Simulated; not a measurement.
# AsS2: which structure is lowest, part 4 of 4

2 trial structures of AsS2 are relaxed, then compared.

DFT PBE, scalar-relativistic, plane waves, PAW. The steps go on from the part before.

## (10) The relaxation (candidate B)

input.yaml

```yaml
crystal:
  lattice:
    - [-1.694749673, 1.694749673, 4.9274490135]
    - [1.694749673, -1.694749673, 4.9274490135]
    - [1.694749673, 1.694749673, -4.9274490135]
  atoms:
    - { symbol: As, position: [0.0, 0.0, 0.0] }
    - { symbol: S, position: [0.3673129938, 0.3673129938, 0.0] }
    - { symbol: S, position: [0.6326870062, 0.6326870062, 0.0] }
basis:
  ecutwfc: 420
kpoints:
  mp_grid: { grid: [20, 20, 20] }
hamiltonian:
  xc: pbe
scf:
  occupations: { method: gaussian, width: 0.1 }
output:
  forces: true
  stress: true
  eigenvalues: true
relax:
  adjacent_minimum: "off"
  f_tol: 0.01
  max_steps: 80
  cell: { stress_tol: 0.05 }
```

Command:

```console
$ dft run input.yaml --threads 1 --pin off --max-ram 2560MiB --backend cpu --events-out ev --progress --plain --runs-dir out
```

What it wrote:

```text
Warning: RAYON_NUM_THREADS=1 ignored (pool sized by the plan → 1); use --threads N
basis.fft_grid_basis auto: the FFT boxes are laid along the combinations [[1, 0, 1], [0, 1, 1], [0, 0, 1]] of the cell's own vectors, 3.389, 3.389 and 5.479 Å long. The dense box has 24×24×40 points. Along the cell's own vectors, as sized, it would have 40×40×40, 2.78 times as many. Of the 16 symmetry operations that the crystal satisfies within crystal.symmetry.tolerance (time reversal apart; of a slab, those that keep its plane) the dense box along the cell's own vectors carries 16, and the one as laid loses 12 of those. basis.fft_grid_basis: typed keeps the cell's own vectors: state it where this run's energies or levels are differenced outside the engine with another run's, or held beside a run that keeps those vectors.
Engine: dft, x86_64-unknown-linux-gnu
Pseudopotentials: kind: paw
Pseudopotential: As, paw, valence charge 15, recommended cutoff 420 eV (normal), As.paw
Pseudopotential: S, paw, valence charge 6, recommended cutoff 420 eV (normal), S.paw
Functional definition: PBE
  parameter kappa = 0.804
  parameter beta = 0.06672455060314922
  exchange = pbe_x(kappa = kappa, mu = beta*pi^2/3)
  correlation = pbe_c(beta = beta)
Crystal: 3 atoms, lattice volume = 56.610 Å³
Basis set: ecut = 420 eV, 1121 PW (Γ), FFT grids on a1+a3, a2+a3, a3, exchange–correlation on 48×48×80 points (8 copies of the dense FFT grid, shifted against one another)
Bands: 18, of which v1, the nominal top of the filled ones, is band 14 counted from 1 (13 counted from 0)
Symmetry: 16 space group operations
Space group: I4/mmm (ITA 139), of the structure as read, at distance tolerance 3.8e-5 Å
k-points: 641 of 8000
Non-local potential: As, projectors of the file, l = 0: 2, l = 1: 2, l = 2: 3, l = 3: 1
Non-local potential: S, projectors of the file, l = 0: 2, l = 1: 2, l = 2: 2
PAW form: soft (Blöchl's): semilocal exchange-correlation on the pseudo side does not see the compensation charge
PAW one-centre angular grid: As, 590 points (default); XC on 64 Gauss nodes
PAW one-centre angular grid: S, 110 points (default); XC on 64 Gauss nodes
Initial density: superposition of atomic densities (neutral atoms: chi_scale 0, normalization atom), corrected by the library's trained network
Initial wavefunctions: pseudopotential atomic-orbital guess
Functional: x = pbe(κ = 0.804, μ = 0.2195149727645171), c = pbe(β = 0.06672455060314922)
SCF iter   1: F=—  HF=-6658.519378 eV  |F-HF|=—  |Δ(HF+E_count)|=         —  Δρ=3.50e-3  dr2=6.27e-3  ethr=1.77e-3  ⟨swp⟩=5.3  Hψ=57258  notcnv=0
preconditioner: auto → Kerker (q_TF=auto, 2.412 Å⁻¹)  [metal: Δε(μ)=0.004 eV  Ē_g=9.460 eV  σ=0.100 eV  W_gap=0.02  n_scr=10 (ndim 8)  ℏωp=20.3 eV  f_vac=0.000  D(μ)=1.95/eV (n_scr^D=10)]
SCF iter   2: F=—  HF=-6658.518329 eV  |F-HF|=—  |Δ(HF+E_count)|=   1.05e-3  Δρ=2.08e-3  dr2=2.19e-3  ethr=2.32e-5  ⟨swp⟩=1.5  Hψ=17030  notcnv=0
SCF iter   3: F=—  HF=-6658.518206 eV  |F-HF|=—  |Δ(HF+E_count)|=   1.22e-4  Δρ=2.85e-4  dr2=8.25e-5  ethr=8.12e-6  ⟨swp⟩=2.7  Hψ=17547  notcnv=0
SCF iter   4: F=—  HF=-6658.518217 eV  |F-HF|=—  |Δ(HF+E_count)|=   1.08e-5  Δρ=1.50e-4  dr2=2.29e-5  ethr=3.05e-7  ⟨swp⟩=2.3  Hψ=17461  notcnv=0
SCF iter   5: F=—  HF=-6658.518218 eV  |F-HF|=—  |Δ(HF+E_count)|=   1.09e-6  Δρ=6.28e-5  dr2=3.12e-6  ethr=8.50e-8  ⟨swp⟩=2.1  Hψ=19079  notcnv=0
SCF iter   6: F=—  HF=-6658.518218 eV  |F-HF|=—  |Δ(HF+E_count)|=   5.04e-8  Δρ=1.78e-5  dr2=1.65e-7  ethr=1.16e-8  ⟨swp⟩=2.0  Hψ=20104  notcnv=0
SCF iter   7: F=-6658.518218 eV  HF=-6658.518218 eV  |F-HF|=2.76e-9  |Δ(HF+E_count)|=   1.03e-7  Δρ=3.16e-6  dr2=7.41e-9  ethr=3.70e-10  ⟨swp⟩=5.4  Hψ=44572  notcnv=0
SCF 1 converged in 7 iterations: F = -6658.518218 eV  dr2 = 7.41e-9
relax step   1: F+E_penalty+E_count = -6658.51821826 eV  Δ(F+E_penalty+E_count) = +0.000e0 eV  max|allowed force component| = 1.649e-2 eV/Å  Δτ_max = 0.0000 Å  P = -0.070 GPa  Ω = 56.610 Å³  (7 SCF iters, dr2 threshold 1.00e-7 eV, accepted)
Crystal: 3 atoms, lattice volume = 56.658 Å³
Initial density: handed on by an earlier stage of this run
Initial wavefunctions: those handed on with the density
iter 1 solved again at ethr=4.77e-8 eV; its pass at ethr=3.10e-3 eV (dr2=1.29e-5 eV) is discarded
SCF iter   1: F=—  HF=-6658.518251 eV  |F-HF|=—  |Δ(HF+E_count)|=         —  Δρ=1.39e-4  dr2=1.46e-5  ethr=4.77e-8  ⟨swp⟩=2.8  Hψ=65864  notcnv=0
preconditioner: auto → Kerker (q_TF=auto, 2.411 Å⁻¹)  [metal: Δε(μ)=0.003 eV  Ē_g=9.459 eV  σ=0.100 eV  W_gap=0.02  n_scr=10 (ndim 8)  ℏωp=20.3 eV  f_vac=0.000  D(μ)=1.97/eV (n_scr^D=10)]
SCF iter   2: F=—  HF=-6658.518283 eV  |F-HF|=—  |Δ(HF+E_count)|=   3.12e-5  Δρ=8.16e-5  dr2=5.82e-6  ethr=4.77e-8  ⟨swp⟩=1.0  Hψ=11538  notcnv=0
SCF iter   3: F=—  HF=-6658.518282 eV  |F-HF|=—  |Δ(HF+E_count)|=   8.26e-7  Δρ=1.51e-5  dr2=3.89e-7  ethr=2.16e-8  ⟨swp⟩=2.4  Hψ=14586  notcnv=0
SCF iter   4: F=—  HF=-6658.518282 eV  |F-HF|=—  |Δ(HF+E_count)|=   1.04e-7  Δρ=8.19e-6  dr2=7.17e-8  ethr=1.44e-9  ⟨swp⟩=2.4  Hψ=18651  notcnv=0
iter 5 did not close the SCF: its close was put off for the readings that it lacked (scf_convergence_deferred on its scf_iter line)
SCF iter   5: F=-6658.518282 eV  HF=-6658.518282 eV  |F-HF|=4.59e-10  |Δ(HF+E_count)|=   1.32e-8  Δρ=3.07e-6  dr2=6.15e-9  ethr=2.65e-10  ⟨swp⟩=2.4  Hψ=20381  notcnv=0
SCF iter   6: F=-6658.518282 eV  HF=-6658.518282 eV  |F-HF|=1.49e-10  |Δ(HF+E_count)|=   1.86e-9  Δρ=7.34e-7  dr2=6.51e-10  ethr=2.28e-11  ⟨swp⟩=2.0  Hψ=33576  notcnv=0
SCF 2 converged in 6 iterations: F = -6658.518282 eV  dr2 = 6.51e-10
relax step   2: F+E_penalty+E_count = -6658.51828159 eV  Δ(F+E_penalty+E_count) = -6.333e-5 eV  max|allowed force component| = 7.292e-3 eV/Å  Δτ_max = 0.0036 Å  P = +0.024 GPa  Ω = 56.658 Å³  energy of the carried Pulay correction = -3.672e-6 eV  (6 SCF iters, dr2 threshold 1.79e-8 eV, accepted)
Crystal: 3 atoms, lattice volume = 56.808 Å³
iter 1 solved again at ethr=1.58e-7 eV; its pass at ethr=3.10e-3 eV (dr2=4.26e-5 eV) is discarded
SCF iter   1: F=—  HF=-6658.518271 eV  |F-HF|=—  |Δ(HF+E_count)|=         —  Δρ=3.07e-4  dr2=3.49e-5  ethr=1.58e-7  ⟨swp⟩=2.6  Hψ=64601  notcnv=0
preconditioner: auto → Kerker (q_TF=auto, 2.410 Å⁻¹)  [metal: Δε(μ)=0.005 eV  Ē_g=9.457 eV  σ=0.100 eV  W_gap=0.03  n_scr=10 (ndim 8)  ℏωp=20.3 eV  f_vac=0.000  D(μ)=1.92/eV (n_scr^D=10)]
SCF iter   2: F=—  HF=-6658.518309 eV  |F-HF|=—  |Δ(HF+E_count)|=   3.84e-5  Δρ=1.68e-4  dr2=1.13e-5  ethr=1.29e-7  ⟨swp⟩=1.0  Hψ=11538  notcnv=0
SCF iter   3: F=—  HF=-6658.518306 eV  |F-HF|=—  |Δ(HF+E_count)|=   2.98e-6  Δρ=1.77e-5  dr2=1.89e-7  ethr=4.20e-8  ⟨swp⟩=2.4  Hψ=17439  notcnv=0
SCF iter   4: F=—  HF=-6658.518306 eV  |F-HF|=—  |Δ(HF+E_count)|=   9.05e-8  Δρ=9.60e-6  dr2=6.04e-8  ethr=7.01e-10  ⟨swp⟩=2.0  Hψ=18451  notcnv=0
iter 5 did not close the SCF: its close was put off for the readings that it lacked (scf_convergence_deferred on its scf_iter line)
SCF iter   5: F=-6658.518306 eV  HF=-6658.518306 eV  |F-HF|=4.96e-9  |Δ(HF+E_count)|=  1.66e-10  Δρ=3.10e-6  dr2=6.36e-9  ethr=2.24e-10  ⟨swp⟩=2.4  Hψ=19685  notcnv=0
SCF iter   6: F=-6658.518306 eV  HF=-6658.518306 eV  |F-HF|=1.67e-10  |Δ(HF+E_count)|=  3.49e-10  Δρ=5.33e-7  dr2=2.06e-10  ethr=2.36e-11  ⟨swp⟩=2.6  Hψ=38519  notcnv=0
SCF 3 converged in 6 iterations: F = -6658.518306 eV  dr2 = 2.06e-10
relax step   3: F+E_penalty+E_count = -6658.51830613 eV  Δ(F+E_penalty+E_count) = -2.454e-5 eV  max|allowed force component| = 6.118e-3 eV/Å  Δτ_max = 0.0060 Å  P = +0.027 GPa  Ω = 56.808 Å³  energy of the carried Pulay correction = -1.497e-5 eV  (6 SCF iters, dr2 threshold 7.61e-9 eV, accepted)
Crystal: 3 atoms, lattice volume = 56.800 Å³
iter 1 solved again at ethr=1.57e-8 eV; its pass at ethr=3.10e-3 eV (dr2=4.25e-6 eV) is discarded
SCF iter   1: F=—  HF=-6658.518276 eV  |F-HF|=—  |Δ(HF+E_count)|=         —  Δρ=8.46e-5  dr2=3.03e-6  ethr=1.57e-8  ⟨swp⟩=3.0  Hψ=64952  notcnv=0
preconditioner: auto → Kerker (q_TF=auto, 2.410 Å⁻¹)  [metal: Δε(μ)=0.001 eV  Ē_g=9.456 eV  σ=0.100 eV  W_gap=0.01  n_scr=10 (ndim 8)  ℏωp=20.3 eV  f_vac=0.000  D(μ)=1.94/eV (n_scr^D=10)]
SCF iter   2: F=—  HF=-6658.518317 eV  |F-HF|=—  |Δ(HF+E_count)|=   4.09e-5  Δρ=4.58e-5  dr2=9.64e-7  ethr=1.12e-8  ⟨swp⟩=1.0  Hψ=11538  notcnv=0
SCF iter   3: F=—  HF=-6658.518317 eV  |F-HF|=—  |Δ(HF+E_count)|=   2.58e-7  Δρ=5.11e-6  dr2=1.91e-8  ethr=3.57e-9  ⟨swp⟩=2.4  Hψ=16441  notcnv=0
iter 4 did not close the SCF: its close was put off for the readings that it lacked (scf_convergence_deferred on its scf_iter line)
SCF iter   4: F=-6658.518317 eV  HF=-6658.518317 eV  |F-HF|=8.00e-11  |Δ(HF+E_count)|=  3.33e-10  Δρ=1.52e-6  dr2=8.84e-10  ethr=7.06e-11  ⟨swp⟩=2.0  Hψ=15711  notcnv=0
iter 5 did not close the SCF: its close was put off for the readings that it lacked (scf_convergence_deferred on its scf_iter line)
SCF iter   5: F=-6658.518317 eV  HF=-6658.518317 eV  |F-HF|=5.09e-11  |Δ(HF+E_count)|=  1.90e-10  Δρ=2.69e-7  dr2=2.96e-11  ethr=3.27e-12  ⟨swp⟩=2.0  Hψ=19460  notcnv=0
SCF iter   6: F=-6658.518317 eV  HF=-6658.518317 eV  |F-HF|=7.28e-12  |Δ(HF+E_count)|=  1.09e-11  Δρ=1.26e-7  dr2=7.94e-12  ethr=1.00e-12  ⟨swp⟩=2.0  Hψ=31410  notcnv=0
SCF 4 converged in 6 iterations: F = -6658.518317 eV  dr2 = 7.94e-12
relax step   4: F+E_penalty+E_count = -6658.51831703 eV  Δ(F+E_penalty+E_count) = -1.090e-5 eV  max|allowed force component| = 3.188e-4 eV/Å  Δτ_max = 0.0013 Å  P = +0.001 GPa  Ω = 56.800 Å³  energy of the carried Pulay correction = -1.440e-5 eV  (6 SCF iters, dr2 threshold 1.19e-8 eV, accepted)
Initial wavefunctions: pseudopotential atomic-orbital guess (no wavefunctions were taken with the density)
iter 1 solved again at ethr=2.54e-7 eV; its pass at ethr=3.10e-3 eV (dr2=6.86e-5 eV) is discarded
SCF iter   1: F=—  HF=-6658.518290 eV  |F-HF|=—  |Δ(HF+E_count)|=         —  Δρ=5.79e-6  dr2=9.22e-10  ethr=2.54e-7  ⟨swp⟩=2.9  Hψ=86691  notcnv=0
eigensolver tolerance schedule: the retry pair's looser diagonalisation over-reported the residual by 74429.95 of it (diagonalisation noise at an unbounded share of the residual, at the tolerance the schedule requests for it); recorded, not acted on — ethr = c·dr2/N_el stays at c = 1.0e-1
preconditioner: auto → Kerker (q_TF=auto, 2.410 Å⁻¹)  [metal: Δε(μ)=0.002 eV  Ē_g=9.456 eV  σ=0.100 eV  W_gap=0.01  n_scr=10 (ndim 8)  ℏωp=20.3 eV  f_vac=0.000  D(μ)=1.94/eV (n_scr^D=10)]
SCF iter   2: F=—  HF=-6658.518331 eV  |F-HF|=—  |Δ(HF+E_count)|=   4.13e-5  Δρ=3.05e-6  dr2=4.81e-10  ethr=3.41e-12  ⟨swp⟩=3.4  Hψ=27932  notcnv=0
SCF iter   3: F=—  HF=-6658.518331 eV  |F-HF|=—  |Δ(HF+E_count)|=   3.40e-8  Δρ=1.34e-6  dr2=1.13e-10  ethr=1.78e-12  ⟨swp⟩=1.0  Hψ=11538  notcnv=0
iter 4 did not close the SCF: its close was put off for the readings that it lacked (scf_convergence_deferred on its scf_iter line)
SCF iter   4: F=-6658.518331 eV  HF=-6658.518331 eV  |F-HF|=2.64e-11  |Δ(HF+E_count)|=   7.56e-9  Δρ=9.98e-8  dr2=1.93e-12  ethr=1.00e-12  ⟨swp⟩=1.0  Hψ=11542  notcnv=0
iter 5 did not close the SCF: its close was put off for the readings that it lacked (scf_convergence_deferred on its scf_iter line)
SCF iter   5: F=-6658.518331 eV  HF=-6658.518331 eV  |F-HF|=1.82e-12  |Δ(HF+E_count)|=  2.91e-11  Δρ=1.94e-8  dr2=1.37e-13  ethr=1.00e-12  ⟨swp⟩=1.0  Hψ=11538  notcnv=0
iter 6 did not close the SCF: its close was put off for the readings that it lacked (scf_convergence_deferred on its scf_iter line)
SCF iter   6: F=-6658.518331 eV  HF=-6658.518331 eV  |F-HF|=9.09e-13  |Δ(HF+E_count)|=    0.00e0  Δρ=6.21e-9  dr2=2.50e-14  ethr=1.00e-12  ⟨swp⟩=1.0  Hψ=11538  notcnv=0
iter 7 did not close the SCF: its close was put off for the readings that it lacked (scf_convergence_deferred on its scf_iter line)
SCF iter   7: F=-6658.518331 eV  HF=-6658.518331 eV  |F-HF|=1.82e-12  |Δ(HF+E_count)|=    0.00e0  Δρ=2.13e-9  dr2=2.11e-15  ethr=1.00e-12  ⟨swp⟩=1.0  Hψ=11538  notcnv=0
SCF iter   8: F=-6658.518331 eV  HF=-6658.518331 eV  |F-HF|=0.00e0  |Δ(HF+E_count)|=  9.09e-13  Δρ=4.08e-10  dr2=1.22e-16  ethr=1.00e-12  ⟨swp⟩=2.0  Hψ=34272  notcnv=0
SCF 5 converged in 8 iterations: F = -6658.518331 eV  dr2 = 1.22e-16
relax step   5: F+E_penalty+E_count = -6658.51833113 eV  Δ(F+E_penalty+E_count) = -1.410e-5 eV  max|allowed force component| = 3.244e-4 eV/Å  Δτ_max = 0.0000 Å  P = +0.001 GPa  Ω = 56.800 Å³  stress off target by 1.83e-3 GPa  SCF on the basis re-selected at this cell (its energy is not comparable with the rows above)  (8 SCF iters)
basis re-selected at this cell: Δ(F+E_penalty+E_count) = -1.410e-5 eV, ΔP = +0.000 GPa vs the last step (what re-selecting the basis moved, of the pressure what is left beyond the Pulay correction that the steps carried, after the strain that the cell walked since its last selection, with what the two solves' SCF thresholds leave and, on support functions, any second-order correction that the steps lacked; it is no measure of the basis error at this ecutwfc). This SCF's stress stands 1.83e-3 GPa from its target on what of the cell is left free (relax.cell.stress_tol is 5.00e-2 GPa) and its largest allowed force component is 3.24e-4 eV/Å (relax.f_tol is 1.00e-2 eV/Å): within both
SCF converged after 8 iterations
Free energy (F): -6658.518331 eV
Harris-Foulkes:  -6658.518331 eV  (|F-HF|=0.00e0)
Internal energy: -6658.508634 eV  (E = F + TS)
E sigma→0 (E₀):  -6658.513483 eV
Entropy (-TS):   -0.009697 eV (-3.232 meV/atom)
Fermi energy:    8.609501 eV
--- Per-component energies (eV) ---
  E_band       = -241.950618
  E_kinetic    = 310.627955
  E_local      = -2178.564744  (includes V_loc(G=0)·N_el)
  E_nonlocal   = -612.747415
  E_hartree    = 1132.748808
  E_xc         = -271.322007
  E_vxc        = -251.253912  (∫ρ·V_xc dr)
  E_paw        = -3034.054301  (= ΣΔE_a)
  E_vpaw       = 224.489871  (= ΣTr[D̂ρ^β])
  E_aug_tail   = 0.000012  (compensation charges beyond the density's cutoff)
  E_ewald      = -2005.196942
  E_smearing   = -0.009697  (= −TS)
  E_closure    = 0.000000  (closes the sum)
  Σ components = -6658.518331   (vs F -6658.518331, Δ=0.00e0)
--- Forces (eV/Å), atoms counted from 1 ---
  atom   1  As    -0.00000000     0.00000000     0.00000000
  atom   2  S      0.00000000     0.00000000     0.00032438
  atom   3  S      0.00000000    -0.00000000    -0.00032438
  max |Σ_I F_I| component: 2.08e-17 eV/Å
--- Stress (GPa, compression-positive) ---
        0.001832       0.000000       0.000000
        0.000000       0.001832      -0.000000
        0.000000      -0.000000      -0.001621
  P = ⅓ Tr σ = 0.0007 GPa (0.007 kbar)
--- Band table (eV; the first three rows and the last of 641) ---
  k-point 0: bands = ["-28.2702", "-28.2582", "-28.2082", "-28.2082", "-28.1996", "-7.2890", "-3.3022", "-0.2722", "4.2071", "5.4580", "5.4580", "7.2917", "7.5022", "7.5022", "11.7560", "12.8800", "12.8800", "12.9686"]
  k-point 1: bands = ["-28.2699", "-28.2583", "-28.2083", "-28.2083", "-28.1994", "-7.2350", "-3.2764", "-0.3176", "3.8512", "5.3152", "5.9875", "6.6065", "7.3971", "8.2198", "11.7483", "12.4997", "12.7187", "13.3851"]
  k-point 2: bands = ["-28.2689", "-28.2587", "-28.2085", "-28.2085", "-28.1991", "-7.0743", "-3.2022", "-0.4623", "3.3958", "4.9393", "5.9126", "6.9487", "7.1137", "8.9770", "11.5470", "11.7430", "12.6340", "14.1807"]
  k-point 640: bands = ["-28.2702", "-28.2582", "-28.2082", "-28.2082", "-28.1996", "-6.8864", "-4.5278", "0.3866", "5.0788", "5.0788", "6.5391", "7.0158", "8.4706", "8.4706", "9.4425", "12.1985", "12.1985", "12.4327"]
--- Relaxed structure (4 steps of the walk, 4 accepted, 1 SCFs on fresh bases) ---
  F+E_penalty+E_count = -6658.51833113 eV   max|allowed force component| = 3.244e-4 eV/Å   (the final SCF, on the basis selected at the relaxed cell)
  cell:  # Å, volume = 56.8001 Å³
    - [-1.6953435764161833, 1.6953435764161833, 4.940533262764976]
    - [1.6953435764161833, -1.6953435764161833, 4.940533262764976]
    - [1.6953435764161833, 1.6953435764161833, -4.940533262764976]
  atoms:
    - { symbol: As, position: [-1.2468545679353868e-19, -1.2468545679353866e-19, 2.4858961889571507e-35] }
    - { symbol: S, position: [0.36816236589639534, 0.36816236589639534, -1.2923721373700386e-35] }
    - { symbol: S, position: [0.6318376341036045, 0.6318376341036045, -3.0158126727971033e-35] }
```

Wall time 84 s (1 thread of Intel Xeon 6975P-C (Granite Rapids), shared host); peak memory 0.86 GiB.

Relaxation path:

| step | energy from step 1 (eV/cell) | largest force component (eV/Å) | pressure (GPa) | volume (Å³) |
| --- | --- | --- | --- | --- |
| 1 | 0.0000 | 0.0165 | -0.07 | 56.61 |
| 2 | -0.0001 | 0.0073 | 0.02 | 56.66 |
| 3 | -0.0001 | 0.0061 | 0.03 | 56.81 |
| 4 | -0.0001 | 0.0003 | 0.00 | 56.80 |
| 5 | -0.0001 | 0.0003 | 0.00 | 56.80 |

Step 1 is the start. Step 5 repeats the geometry before it on a plane-wave basis chosen anew for that cell, so its energy need not be comparable with the rows above.

Lengths and angles in the start's conventional setting:

|  | before | after | change |
| --- | --- | --- | --- |
| a (Å) | 3.389 | 3.391 | 0.0 % |
| b (Å) | 3.389 | 3.391 | 0.0 % |
| c (Å) | 9.855 | 9.881 | +0.3 % |
| volume (Å³/atom) | 18.87 | 18.93 | +0.3 % |
| shortest distance (Å) | 2.615 | 2.605 | -0.4 % |
| space group (0.01 Å) | I4/mmm | I4/mmm | same |

Forces and stress were held to the start's 16 operations: a distortion of lower symmetry was not tested.

## (11) What came out

What follows sums up all 4 parts.

Formation energies count from the elements, computed with the same settings in runs not shown here.

Rows marked E are candidates relaxed earlier by the same steps.

| candidate | start | space group at the end | atoms | volume (Å³/atom) | energy above the lowest (meV/atom) | gap on the mesh (eV) | formation energy (eV/atom) |
| --- | --- | --- | --- | --- | --- | --- | --- |
| A | cadmium chloride type (R-3m, No. 166) | R-3m | 3 | 22.51 | 0.0 | 0.00 | +0.045 |
| E2 | CaC2 type (I4/mmm, No. 139) | I4/mmm | 3 | 22.50 | 447.8 | 0.00 | +0.493 |
| B | Ti2Pd type (I4/mmm, No. 139) | I4/mmm | 3 | 18.93 | 535.4 | 0.00 | +0.580 |
| E1 | cubic Laves (C15) type (Fd-3m, No. 227) | Fd-3m | 6 | 17.41 | 1060.3 | 0.00 | +1.105 |

A (R-3m) is lowest, 448 meV/atom under E2. The ranking holds among these candidates alone. The lowest formation energy here, +0.05 eV/atom, is positive, so the elements lie lower than the structures tried; another structure of the compound can lie lower. Spin polarisation is off in the runs that give these values; a magnetic solution could lie lower.
